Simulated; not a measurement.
# TeWS4: what a guessed cell relaxes into, part 2 of 3

Where does this trial cell of TeWS4 go when cell and atoms are let free?

DFT PBE, scalar-relativistic, plane waves, PAW. Earlier steps stand in the parts before.

## 4. Full relaxation

The end of the coarse run is made exact in the group found at a tolerance of 0.06 Å and reduced to its primitive cell.

Contents of input.yaml:

```yaml
crystal:
  lattice:
    - [5.8744862397, 0.0, 0.0]
    - [0.0, 5.8744862397, 0.0]
    - [0.0, 0.0, 5.4765573852]
  atoms:
    - { symbol: Te, position: [0.5, 0.5, 0.0] }
    - { symbol: W, position: [0.5, 0.5, 0.5] }
    - { symbol: S, position: [0.7794203344, 0.7794203344, 0.5] }
    - { symbol: S, position: [0.2205796656, 0.2205796656, 0.5] }
    - { symbol: S, position: [0.7794203344, 0.2205796656, 0.5] }
    - { symbol: S, position: [0.2205796656, 0.7794203344, 0.5] }
basis:
  ecutwfc: 420
kpoints:
  mp_grid: { grid: [6, 6, 8] }
hamiltonian:
  xc: pbe
scf:
  occupations: { method: gaussian, width: 0.1 }
output:
  forces: true
  stress: true
  eigenvalues: true
  write_density: true
  write_potential: true
  elf: true
  volumetric_format: npy
relax:
  adjacent_minimum: "off"
  f_tol: 0.01
  max_steps: 80
  cell: { stress_tol: 0.05 }
```

The run is started by

```sh
$ dft run input.yaml --threads 1 --pin off --max-ram 2560MiB --backend cpu --events-out ev --progress --plain --runs-dir out
```

The log of the run:

```text
Warning: RAYON_NUM_THREADS=1 ignored (pool sized by the plan → 1); use --threads N
Engine: dft, x86_64-unknown-linux-gnu
Pseudopotentials: kind: paw
Pseudopotential: Te, paw, valence charge 16, recommended cutoff 420 eV (normal), Te.paw
Pseudopotential: W, paw, valence charge 14, recommended cutoff 420 eV (normal), W.paw
Pseudopotential: S, paw, valence charge 6, recommended cutoff 420 eV (normal), S.paw
Functional definition: PBE
  parameter kappa = 0.804
  parameter beta = 0.06672455060314922
  exchange = pbe_x(kappa = kappa, mu = beta*pi^2/3)
  correlation = pbe_c(beta = beta)
Crystal: 6 atoms, lattice volume = 188.994 Å³
Basis set: ecut = 420 eV, 3679 PW (Γ), exchange–correlation on 80×80×80 points (8 copies of the dense FFT grid, shifted against one another)
Bands: 33, of which v1, the nominal top of the filled ones, is band 27 counted from 1 (26 counted from 0)
Symmetry: 16 space group operations
Space group: P4/mmm (ITA 123), of the structure as read, at distance tolerance 5.7e-5 Å
k-points: 50 of 288
Non-local potential: Te, projectors of the file, l = 0: 2, l = 1: 2, l = 2: 2, l = 3: 2
Non-local potential: W, projectors of the file, l = 0: 3, l = 1: 2, l = 2: 2, l = 3: 1
Non-local potential: S, projectors of the file, l = 0: 2, l = 1: 2, l = 2: 2
PAW form: soft (Blöchl's): semilocal exchange-correlation on the pseudo side does not see the compensation charge
PAW one-centre angular grid: Te, 590 points (default); XC on 64 Gauss nodes
PAW one-centre angular grid: W, 590 points (default); XC on 64 Gauss nodes
PAW one-centre angular grid: S, 110 points (default); XC on 64 Gauss nodes
Initial density: superposition of atomic densities (neutral atoms: chi_scale 0, normalization atom), corrected by the library's trained network
Initial wavefunctions: pseudopotential atomic-orbital guess
Functional: x = pbe(κ = 0.804, μ = 0.2195149727645171), c = pbe(β = 0.06672455060314922)
SCF iter   1: F=—  HF=-20970.562523 eV  |F-HF|=—  |Δ(HF+E_count)|=         —  Δρ=7.39e-3  dr2=3.47e-1  ethr=1.77e-3  ⟨swp⟩=6.5  Hψ=7284  notcnv=0
preconditioner: auto → LDOS  [metal: Δε(μ)=0.019 eV  Ē_g=6.908 eV  σ=0.100 eV  W_gap=0.11  n_scr=30 (ndim 8)  ℏωp=16.2 eV  f_vac=0.214  D(μ)=4.20/eV (n_scr^D=26)  β→1.0]
SCF iter   2: F=—  HF=-20970.537034 eV  |F-HF|=—  |Δ(HF+E_count)|=   2.55e-2  Δρ=6.02e-3  dr2=2.07e-1  ethr=6.43e-4  ⟨swp⟩=2.5  Hψ=2687  notcnv=0  defer=22
SCF iter   3: F=—  HF=-20970.515772 eV  |F-HF|=—  |Δ(HF+E_count)|=   2.13e-2  Δρ=2.30e-3  dr2=3.31e-2  ethr=3.84e-4  ⟨swp⟩=2.0  Hψ=2499  notcnv=0  defer=22
SCF iter   4: F=—  HF=-20970.511678 eV  |F-HF|=—  |Δ(HF+E_count)|=   4.09e-3  Δρ=9.51e-4  dr2=4.87e-3  ethr=6.13e-5  ⟨swp⟩=1.5  Hψ=1663  notcnv=0  defer=22
SCF iter   5: F=—  HF=-20970.510896 eV  |F-HF|=—  |Δ(HF+E_count)|=   7.81e-4  Δρ=2.00e-4  dr2=1.88e-4  ethr=9.03e-6  ⟨swp⟩=1.7  Hψ=1687  notcnv=0  defer=22
SCF iter   6: F=—  HF=-20970.510883 eV  |F-HF|=—  |Δ(HF+E_count)|=   1.37e-5  Δρ=5.51e-5  dr2=1.06e-5  ethr=3.48e-7  ⟨swp⟩=2.0  Hψ=2308  notcnv=0  defer=22
SCF iter   7: F=—  HF=-20970.511050 eV  |F-HF|=—  |Δ(HF+E_count)|=   1.68e-4  Δρ=1.42e-5  dr2=4.32e-7  ethr=1.96e-8  ⟨swp⟩=2.0  Hψ=2480  notcnv=0  defer=16
SCF iter   8: F=-20970.511050 eV  HF=-20970.511050 eV  |F-HF|=9.34e-9  |Δ(HF+E_count)|=   1.74e-7  Δρ=4.17e-6  dr2=4.24e-8  ethr=1.85e-10  ⟨swp⟩=13.2  Hψ=12977  notcnv=0
SCF 1 converged in 8 iterations: F = -20970.511050 eV  dr2 = 4.24e-8
relax step   1: F+E_penalty+E_count = -20970.51105045 eV  Δ(F+E_penalty+E_count) = +0.000e0 eV  max|allowed force component| = 8.645e-2 eV/Å  Δτ_max = 0.0000 Å  P = -0.496 GPa  Ω = 188.994 Å³  (8 SCF iters, dr2 threshold 1.00e-7 eV, accepted)
Crystal: 6 atoms, lattice volume = 187.222 Å³
Initial density: handed on by an earlier stage of this run
Initial wavefunctions: those handed on with the density
iter 1 solved again at ethr=1.84e-5 eV; its pass at ethr=3.10e-3 eV (dr2=9.91e-3 eV) is discarded
SCF iter   1: F=—  HF=-20970.525887 eV  |F-HF|=—  |Δ(HF+E_count)|=         —  Δρ=1.22e-3  dr2=8.91e-3  ethr=1.84e-5  ⟨swp⟩=2.4  Hψ=8357  notcnv=0
preconditioner: auto → LDOS  [metal: Δε(μ)=0.019 eV  Ē_g=6.948 eV  σ=0.100 eV  W_gap=0.11  n_scr=30 (ndim 8)  ℏωp=16.3 eV  f_vac=0.213  D(μ)=4.28/eV (n_scr^D=26)  β→1.0]
SCF iter   2: F=—  HF=-20970.525138 eV  |F-HF|=—  |Δ(HF+E_count)|=   7.49e-4  Δρ=7.73e-4  dr2=3.16e-3  ethr=1.65e-5  ⟨swp⟩=2.0  Hψ=2275  notcnv=0
SCF iter   3: F=—  HF=-20970.524703 eV  |F-HF|=—  |Δ(HF+E_count)|=   4.34e-4  Δρ=4.22e-4  dr2=1.31e-3  ethr=5.84e-6  ⟨swp⟩=2.0  Hψ=2371  notcnv=0
SCF iter   4: F=—  HF=-20970.524557 eV  |F-HF|=—  |Δ(HF+E_count)|=   1.46e-4  Δρ=1.96e-4  dr2=2.41e-4  ethr=2.43e-6  ⟨swp⟩=1.2  Hψ=1658  notcnv=0
SCF iter   5: F=—  HF=-20970.524635 eV  |F-HF|=—  |Δ(HF+E_count)|=   7.79e-5  Δρ=5.05e-5  dr2=1.55e-5  ethr=4.46e-7  ⟨swp⟩=2.0  Hψ=2116  notcnv=0
SCF iter   6: F=-20970.524633 eV  HF=-20970.524634 eV  |F-HF|=7.97e-8  |Δ(HF+E_count)|=   1.61e-6  Δρ=1.17e-5  dr2=3.69e-7  ethr=1.11e-9  ⟨swp⟩=10.8  Hψ=14047  notcnv=0
SCF 2 converged in 6 iterations: F = -20970.524633 eV  dr2 = 3.69e-7
relax step   2: F+E_penalty+E_count = -20970.52463345 eV  Δ(F+E_penalty+E_count) = -1.358e-2 eV  max|allowed force component| = 9.059e-2 eV/Å  Δτ_max = 0.0104 Å  P = -0.195 GPa  Ω = 187.222 Å³  energy of the carried Pulay correction = +1.368e-4 eV  (6 SCF iters, dr2 threshold 6.00e-7 eV, accepted)
Crystal: 6 atoms, lattice volume = 184.334 Å³
Basis set: ecut = 420 eV, 3631 PW (Γ), exchange–correlation on 80×80×80 points (8 copies of the dense FFT grid, shifted against one another)
iter 1 solved again at ethr=3.59e-5 eV; its pass at ethr=3.10e-3 eV (dr2=1.94e-2 eV) is discarded
SCF iter   1: F=—  HF=-20970.536072 eV  |F-HF|=—  |Δ(HF+E_count)|=         —  Δρ=1.99e-3  dr2=1.96e-2  ethr=3.59e-5  ⟨swp⟩=1.1  Hψ=8767  notcnv=0
preconditioner: auto → LDOS  [metal: Δε(μ)=0.010 eV  Ē_g=7.037 eV  σ=0.100 eV  W_gap=0.06  n_scr=30 (ndim 8)  ℏωp=16.4 eV  f_vac=0.211  D(μ)=4.36/eV (n_scr^D=26)  β→1.0]
SCF iter   2: F=—  HF=-20970.534006 eV  |F-HF|=—  |Δ(HF+E_count)|=   2.07e-3  Δρ=9.06e-4  dr2=4.01e-3  ethr=3.59e-5  ⟨swp⟩=2.0  Hψ=2262  notcnv=0
SCF iter   3: F=—  HF=-20970.533539 eV  |F-HF|=—  |Δ(HF+E_count)|=   4.67e-4  Δρ=4.62e-4  dr2=1.43e-3  ethr=7.42e-6  ⟨swp⟩=2.0  Hψ=2417  notcnv=0
SCF iter   4: F=—  HF=-20970.533352 eV  |F-HF|=—  |Δ(HF+E_count)|=   1.87e-4  Δρ=1.93e-4  dr2=2.41e-4  ethr=2.64e-6  ⟨swp⟩=1.6  Hψ=1710  notcnv=0
SCF iter   5: F=—  HF=-20970.533265 eV  |F-HF|=—  |Δ(HF+E_count)|=   8.75e-5  Δρ=4.78e-5  dr2=1.32e-5  ethr=4.47e-7  ⟨swp⟩=1.9  Hψ=1752  notcnv=0
SCF iter   6: F=-20970.533263 eV  HF=-20970.533263 eV  |F-HF|=1.68e-7  |Δ(HF+E_count)|=   1.25e-6  Δρ=1.03e-5  dr2=3.10e-7  ethr=9.50e-10  ⟨swp⟩=10.4  Hψ=14133  notcnv=0
SCF 3 converged in 6 iterations: F = -20970.533263 eV  dr2 = 3.10e-7
relax step   3: F+E_penalty+E_count = -20970.53326309 eV  Δ(F+E_penalty+E_count) = -8.630e-3 eV  max|allowed force component| = 3.208e-2 eV/Å  Δτ_max = 0.0217 Å  P = +0.078 GPa  Ω = 184.334 Å³  energy of the carried Pulay correction = +3.625e-4 eV  (6 SCF iters, dr2 threshold 5.13e-7 eV, accepted)
Crystal: 6 atoms, lattice volume = 184.157 Å³
iter 1 solved again at ethr=6.08e-7 eV; its pass at ethr=3.10e-3 eV (dr2=3.29e-4 eV) is discarded
SCF iter   1: F=—  HF=-20970.534375 eV  |F-HF|=—  |Δ(HF+E_count)|=         —  Δρ=4.56e-4  dr2=5.22e-4  ethr=6.08e-7  ⟨swp⟩=3.0  Hψ=9179  notcnv=0
preconditioner: auto → LDOS  [metal: Δε(μ)=0.019 eV  Ē_g=7.044 eV  σ=0.100 eV  W_gap=0.11  n_scr=30 (ndim 8)  ℏωp=16.4 eV  f_vac=0.211  D(μ)=4.32/eV (n_scr^D=26)  β→1.0]
SCF iter   2: F=—  HF=-20970.534278 eV  |F-HF|=—  |Δ(HF+E_count)|=   9.76e-5  Δρ=2.50e-4  dr2=1.66e-4  ethr=6.08e-7  ⟨swp⟩=2.0  Hψ=2961  notcnv=0
SCF iter   3: F=—  HF=-20970.534235 eV  |F-HF|=—  |Δ(HF+E_count)|=   4.28e-5  Δρ=7.49e-5  dr2=2.99e-5  ethr=3.07e-7  ⟨swp⟩=2.0  Hψ=2508  notcnv=0
SCF iter   4: F=—  HF=-20970.534141 eV  |F-HF|=—  |Δ(HF+E_count)|=   9.37e-5  Δρ=2.25e-5  dr2=2.84e-6  ethr=5.55e-8  ⟨swp⟩=2.0  Hψ=2315  notcnv=0
SCF iter   5: F=—  HF=-20970.534141 eV  |F-HF|=—  |Δ(HF+E_count)|=   3.31e-7  Δρ=7.96e-6  dr2=3.59e-7  ethr=5.26e-9  ⟨swp⟩=2.4  Hψ=2243  notcnv=0
SCF iter   6: F=-20970.534141 eV  HF=-20970.534141 eV  |F-HF|=3.76e-9  |Δ(HF+E_count)|=   4.23e-8  Δρ=2.23e-6  dr2=1.19e-8  ethr=1.98e-10  ⟨swp⟩=9.5  Hψ=11232  notcnv=0
SCF 4 converged in 6 iterations: F = -20970.534141 eV  dr2 = 1.19e-8
relax step   4: F+E_penalty+E_count = -20970.53414072 eV  Δ(F+E_penalty+E_count) = -8.776e-4 eV  max|allowed force component| = 2.798e-3 eV/Å  Δτ_max = 0.0037 Å  P = -0.062 GPa  Ω = 184.157 Å³  energy of the carried Pulay correction = +3.765e-4 eV  (6 SCF iters, dr2 threshold 1.07e-7 eV, accepted)
Crystal: 6 atoms, lattice volume = 183.915 Å³
iter 1 solved again at ethr=1.80e-7 eV; its pass at ethr=3.10e-3 eV (dr2=9.69e-5 eV) is discarded
SCF iter   1: F=—  HF=-20970.534317 eV  |F-HF|=—  |Δ(HF+E_count)|=         —  Δρ=1.31e-4  dr2=9.27e-5  ethr=1.80e-7  ⟨swp⟩=2.0  Hψ=8337  notcnv=0
preconditioner: auto → LDOS  [metal: Δε(μ)=0.022 eV  Ē_g=7.050 eV  σ=0.100 eV  W_gap=0.12  n_scr=30 (ndim 8)  ℏωp=16.4 eV  f_vac=0.210  D(μ)=4.31/eV (n_scr^D=26)  β→1.0]
SCF iter   2: F=—  HF=-20970.534220 eV  |F-HF|=—  |Δ(HF+E_count)|=   9.72e-5  Δρ=1.05e-4  dr2=6.21e-5  ethr=1.72e-7  ⟨swp⟩=2.0  Hψ=2316  notcnv=0
SCF iter   3: F=—  HF=-20970.534210 eV  |F-HF|=—  |Δ(HF+E_count)|=   9.72e-6  Δρ=1.30e-5  dr2=7.85e-7  ethr=1.15e-7  ⟨swp⟩=2.0  Hψ=2040  notcnv=0
SCF iter   4: F=—  HF=-20970.534211 eV  |F-HF|=—  |Δ(HF+E_count)|=   1.87e-7  Δρ=3.73e-6  dr2=4.51e-8  ethr=1.45e-9  ⟨swp⟩=2.0  Hψ=2650  notcnv=0
SCF iter   5: F=-20970.534211 eV  HF=-20970.534211 eV  |F-HF|=4.53e-9  |Δ(HF+E_count)|=   1.52e-9  Δρ=1.47e-6  dr2=7.61e-9  ethr=1.96e-11  ⟨swp⟩=9.4  Hψ=10955  notcnv=0
SCF 5 converged in 5 iterations: F = -20970.534211 eV  dr2 = 7.61e-9
relax step   5: F+E_penalty+E_count = -20970.53421068 eV  Δ(F+E_penalty+E_count) = -6.996e-5 eV  max|allowed force component| = 6.187e-4 eV/Å  Δτ_max = 0.0007 Å  P = -0.015 GPa  Ω = 183.915 Å³  energy of the carried Pulay correction = +3.955e-4 eV  (5 SCF iters, dr2 threshold 1.06e-8 eV, accepted)
Initial wavefunctions: pseudopotential atomic-orbital guess (no wavefunctions were taken with the density)
iter 1 solved again at ethr=5.08e-7 eV; its pass at ethr=3.10e-3 eV (dr2=2.74e-4 eV) is discarded
SCF iter   1: F=—  HF=-20970.533934 eV  |F-HF|=—  |Δ(HF+E_count)|=         —  Δρ=2.60e-5  dr2=1.81e-7  ethr=5.08e-7  ⟨swp⟩=3.5  Hψ=11627  notcnv=0
eigensolver tolerance schedule: the retry pair's looser diagonalisation over-reported the residual by 1517.87 of it (diagonalisation noise at 0.33 of the residual, at the tolerance the schedule requests for it); recorded, not acted on — ethr = c·dr2/N_el stays at c = 1.0e-1
preconditioner: auto → LDOS  [metal: Δε(μ)=0.022 eV  Ē_g=7.051 eV  σ=0.100 eV  W_gap=0.12  n_scr=30 (ndim 8)  ℏωp=16.4 eV  f_vac=0.210  D(μ)=4.31/eV (n_scr^D=26)  β→1.0]
SCF iter   2: F=—  HF=-20970.533837 eV  |F-HF|=—  |Δ(HF+E_count)|=   9.72e-5  Δρ=4.59e-6  dr2=4.03e-8  ethr=3.34e-10  ⟨swp⟩=3.1  Hψ=3687  notcnv=0
SCF iter   3: F=—  HF=-20970.533837 eV  |F-HF|=—  |Δ(HF+E_count)|=   1.38e-8  Δρ=1.20e-6  dr2=5.19e-9  ethr=7.47e-11  ⟨swp⟩=2.3  Hψ=2861  notcnv=0
SCF iter   4: F=—  HF=-20970.533837 eV  |F-HF|=—  |Δ(HF+E_count)|=   1.05e-9  Δρ=3.21e-7  dr2=4.19e-10  ethr=9.61e-12  ⟨swp⟩=2.1  Hψ=2808  notcnv=0
SCF iter   5: F=-20970.533837 eV  HF=-20970.533837 eV  |F-HF|=1.09e-11  |Δ(HF+E_count)|=  7.28e-11  Δρ=8.36e-8  dr2=1.84e-11  ethr=1.00e-12  ⟨swp⟩=8.5  Hψ=9429  notcnv=0
SCF 6 converged in 5 iterations: F = -20970.533837 eV  dr2 = 1.84e-11
relax step   6: F+E_penalty+E_count = -20970.53383718 eV  Δ(F+E_penalty+E_count) = +3.735e-4 eV  max|allowed force component| = 5.564e-4 eV/Å  Δτ_max = 0.0000 Å  P = -0.016 GPa  Ω = 183.915 Å³  stress off target by 1.84e-2 GPa  SCF on the basis re-selected at this cell (its energy is not comparable with the rows above)  (5 SCF iters)
basis re-selected at this cell: Δ(F+E_penalty+E_count) = +3.735e-4 eV, ΔP = -0.000 GPa vs the last step (what re-selecting the basis moved, of the pressure what is left beyond the Pulay correction that the steps carried, after the strain that the cell walked since its last selection, with what the two solves' SCF thresholds leave and, on support functions, any second-order correction that the steps lacked; it is no measure of the basis error at this ecutwfc). This SCF's stress stands 1.84e-2 GPa from its target on what of the cell is left free (relax.cell.stress_tol is 5.00e-2 GPa) and its largest allowed force component is 5.56e-4 eV/Å (relax.f_tol is 1.00e-2 eV/Å): within both
SCF converged after 5 iterations
Free energy (F): -20970.533837 eV
Harris-Foulkes:  -20970.533837 eV  (|F-HF|=1.09e-11)
Internal energy: -20970.512299 eV  (E = F + TS)
E sigma→0 (E₀):  -20970.523068 eV
Entropy (-TS):   -0.021538 eV (-3.590 meV/atom)
Fermi energy:    4.471457 eV
--- Per-component energies (eV) ---
  E_band       = -708.489186
  E_kinetic    = 1046.902784
  E_local      = -4711.478710  (includes V_loc(G=0)·N_el)
  E_nonlocal   = -193.178966
  E_hartree    = 2178.871674
  E_xc         = -772.814755
  E_vxc        = -683.379380  (∫ρ·V_xc dr)
  E_paw        = -15625.817373  (= ΣΔE_a)
  E_vpaw       = -525.097904  (= ΣTr[D̂ρ^β])
  E_aug_tail   = -0.000223  (compensation charges beyond the density's cutoff)
  E_ewald      = -2892.996730
  E_smearing   = -0.021538  (= −TS)
  E_closure    = 0.000000  (closes the sum)
  Σ components = -20970.533837   (vs F -20970.533837, Δ=0.00e0)
--- Forces (eV/Å), atoms counted from 1 ---
  atom   1  Te    -0.00000000     0.00000000     0.00000000
  atom   2  W     -0.00000000     0.00000000     0.00000000
  atom   3  S     -0.00055643    -0.00055643     0.00000000
  atom   4  S      0.00055643     0.00055643     0.00000000
  atom   5  S     -0.00055643     0.00055643     0.00000000
  atom   6  S      0.00055643    -0.00055643     0.00000000
  max |Σ_I F_I| component: 1.39e-17 eV/Å
--- Stress (GPa, compression-positive) ---
       -0.018389       0.000000       0.000000
        0.000000      -0.018389       0.000000
        0.000000       0.000000      -0.010075
  P = ⅓ Tr σ = -0.0156 GPa (-0.156 kbar)
--- Band table (eV; the first three rows and the last of 50) ---
  k-point 0: bands = ["-70.3263", "-34.7136", "-34.5217", "-34.5217", "-31.9967", "-31.9504", "-31.9504", "-31.9233", "-31.9233", "-10.1555", "-7.9573", "-7.9573", "-6.9007", "-6.3431", "-2.3325", "-1.4095", "0.2943", "0.3152", "0.3152", "1.3550", "1.3550", "2.4222", "3.2150", "3.7069", "3.7069", "3.9665", "4.5220", "5.0041", "5.1796", "5.1796", "5.3887", "5.3887", "6.6873"]
  k-point 1: bands = ["-70.3263", "-34.7167", "-34.5218", "-34.5218", "-31.9926", "-31.9503", "-31.9503", "-31.9233", "-31.9233", "-10.1508", "-7.9560", "-7.9560", "-6.9002", "-6.2975", "-2.3614", "-1.4074", "0.2431", "0.3220", "0.3220", "1.2356", "1.2356", "2.4224", "2.5609", "3.8707", "3.8707", "3.9517", "4.5223", "5.2054", "5.2054", "5.3908", "5.3908", "5.8357", "6.6875"]
  k-point 2: bands = ["-70.3263", "-34.7242", "-34.5220", "-34.5220", "-31.9826", "-31.9499", "-31.9499", "-31.9233", "-31.9233", "-10.1395", "-7.9526", "-7.9526", "-6.8990", "-6.1789", "-2.4451", "-1.4024", "0.1001", "0.3433", "0.3433", "0.9899", "0.9899", "1.7269", "2.4229", "3.9165", "4.1826", "4.1826", "4.5229", "5.3133", "5.3133", "5.4077", "5.4077", "6.6882", "7.1264"]
  k-point 49: bands = ["-70.3262", "-34.7347", "-34.5224", "-34.5224", "-31.9687", "-31.9493", "-31.9493", "-31.9233", "-31.9233", "-9.5871", "-8.1614", "-8.1614", "-7.7805", "-5.9551", "-1.6953", "-0.3318", "0.4715", "0.4715", "0.8371", "1.3674", "1.3674", "1.4450", "1.4613", "2.4660", "3.1849", "3.1849", "3.3399", "4.4915", "4.4915", "5.5799", "5.5799", "7.5513", "8.0725"]
--- Relaxed structure (5 steps of the walk, 5 accepted, 1 SCFs on fresh bases) ---
  F+E_penalty+E_count = -20970.53383718 eV   max|allowed force component| = 5.564e-4 eV/Å   (the final SCF, on the basis selected at the relaxed cell)
  cell:  # Å, volume = 183.9154 Å³
    - [5.798822349815808, 8.255614181258918e-34, 0.0]
    - [8.255614181258918e-34, 5.798822349815808, 0.0]
    - [0.0, 0.0, 5.469386230519904]
  atoms:
    - { symbol: Te, position: [0.5, 0.5, 0.0] }
    - { symbol: W, position: [0.5, 0.5, 0.5] }
    - { symbol: S, position: [0.7838184970120579, 0.7838184970120579, 0.5] }
    - { symbol: S, position: [0.21618150298794214, 0.21618150298794214, 0.5] }
    - { symbol: S, position: [0.7838184970120579, 0.21618150298794214, 0.5] }
    - { symbol: S, position: [0.21618150298794214, 0.7838184970120579, 0.5] }
```

It took 2.1 min on 1 thread of Intel Xeon at 2.70GHz, shared host; peak memory 0.61 GiB.

Relaxation path:

```csv
step,E - E(step 1) (eV/cell),largest force component (eV/Å),pressure (GPa),volume (Å³)
1,0.0000,0.0865,-0.50,188.99
2,-0.0136,0.0906,-0.20,187.22
3,-0.0222,0.0321,0.08,184.33
4,-0.0231,0.0028,-0.06,184.16
5,-0.0232,0.0006,-0.02,183.92
6,-0.0228,0.0006,-0.02,183.92
```

Step 1 is the start. Step 6 repeats the geometry before it on a plane-wave basis chosen anew for that cell, so its energy need not be comparable with the rows above.

|  | before | after | change |
| --- | --- | --- | --- |
| a (Å) | 5.874 | 5.799 | -1.3 % |
| b (Å) | 5.874 | 5.799 | -1.3 % |
| c (Å) | 5.477 | 5.469 | -0.1 % |
| volume (Å³/atom) | 31.50 | 30.65 | -2.7 % |
| shortest distance (Å) | 2.321 | 2.328 | +0.3 % |
| space group (0.01 Å) | P4/mmm | P4/mmm | same |

Forces and stress were held to the start's 16 operations: a distortion of lower symmetry was not tested.

Density in a lattice plane of the grid's cell (edges 5.80 and 5.80 Å, at 0.500 of the third edge), which holds W and S.

Ten even steps from '0' (0.04 e/Å³) to '9' (5.27 e/Å³):
```
000001100000000000110000
000111110000000001111100
001111111000000011111110
001110011100000111001110
001110111100000111101110
001111221100000112211110
000011111112221111111000
000000001246764210000000
000000001379997310000000
000000001499799410000000
000000001379997310000000
000000001246764210000000
000011111112221111111000
001111221100000112211110
001110111100000111101110
001110011100000111001110
001111111000000011111110
000111110000000001111100
000001100000000000110000
000000000000000000000000
```
Columns run along the first of these edges and rows up along the second, over one cell in 24 and 20 even steps from the bottom left corner. Atoms in the plane (fractional): W at (0.50, 0.50), S at (0.78, 0.78), S at (0.22, 0.22), S at (0.78, 0.22), S at (0.22, 0.78).

ELF in the same plane.

Values, 12 rows by 12 columns:
```
0.14 0.54 0.80 0.81 0.67 0.29 0.07 0.29 0.67 0.81 0.80 0.54
0.38 0.80 0.44 0.28 0.75 0.56 0.22 0.56 0.75 0.28 0.44 0.80
0.46 0.81 0.28 0.17 0.78 0.60 0.30 0.60 0.78 0.17 0.28 0.81
0.29 0.67 0.75 0.78 0.70 0.30 0.33 0.30 0.70 0.78 0.75 0.67
0.09 0.29 0.56 0.60 0.30 0.65 0.69 0.65 0.30 0.60 0.56 0.29
0.03 0.07 0.22 0.30 0.33 0.69 0.05 0.69 0.33 0.30 0.22 0.07
0.09 0.29 0.56 0.60 0.30 0.65 0.69 0.65 0.30 0.60 0.56 0.29
0.29 0.67 0.75 0.78 0.70 0.30 0.33 0.30 0.70 0.78 0.75 0.67
0.46 0.81 0.28 0.17 0.78 0.60 0.30 0.60 0.78 0.17 0.28 0.81
0.38 0.80 0.44 0.28 0.75 0.56 0.22 0.56 0.75 0.28 0.44 0.80
0.14 0.54 0.80 0.81 0.67 0.29 0.07 0.29 0.67 0.81 0.80 0.54
0.04 0.14 0.38 0.46 0.29 0.09 0.03 0.09 0.29 0.46 0.38 0.14
```
Columns run along the first of these edges and rows up along the second, over one cell in 12 and 12 even steps from the bottom left corner. Atoms in the plane (fractional): W at (0.50, 0.50), S at (0.78, 0.78), S at (0.22, 0.22), S at (0.78, 0.22), S at (0.22, 0.78).

Both are smooth fields of the valence electrons: close to the nuclei they are not physical.

Outside the cores ELF peaks at 0.91 beside S, off the lines to its neighbours, 0.9 Å from S; 0.73 beside Te, off the lines to its neighbours, 1.4 Å from Te; 0.62 on the Te–W line, 1.2 Å from Te.

## 5. The same system, input altered

Edit input.yaml of step 4 so:

```diff
@@ -19,11 +19,7 @@
 scf:
-  occupations: { method: gaussian, width: 0.1 }
+  max_iter: 80
 output:
   forces: true
+  eigenvalues: true
   stress: true
-  eigenvalues: true
-  write_density: true
-  write_potential: true
-  elf: true
-  volumetric_format: npy
 relax:
```

The run is started by

```sh
$ dft run input.yaml --threads 1 --pin off --max-ram 2560MiB --backend cpu --events-out ev --progress --plain --runs-dir out
```

The log of the run:

```text
Error: YAML parse error: `scf.occupations.method` is required: fixed only where the cell keeps a band gap throughout the run, explicit beside scf.occupations.values (under evaluate: without them), else a smearing such as fermi_dirac (scf.occupations.width is optional; its entry in the input reference gives the default)
```

Run time: 0.03 s. Hardware: 1 thread of Intel Xeon at 2.70GHz, shared host; peak memory 0.028 GiB.

## 6. Diagnosis

Nothing was computed: the input was turned down at the start. Its message: «`scf.occupations.method` is required: fixed only where the cell keeps a band gap throughout the run, explicit beside scf.occupations.values (under evaluate: without them) ...»

Look at the input: scf.occupations.method is missing; scf.occupations.width is missing. A block that this kind of run needs isn't there.

Fix: set scf.occupations.method to gaussian and scf.occupations.width to 0.1.

(Continued in part 3 of 3.)
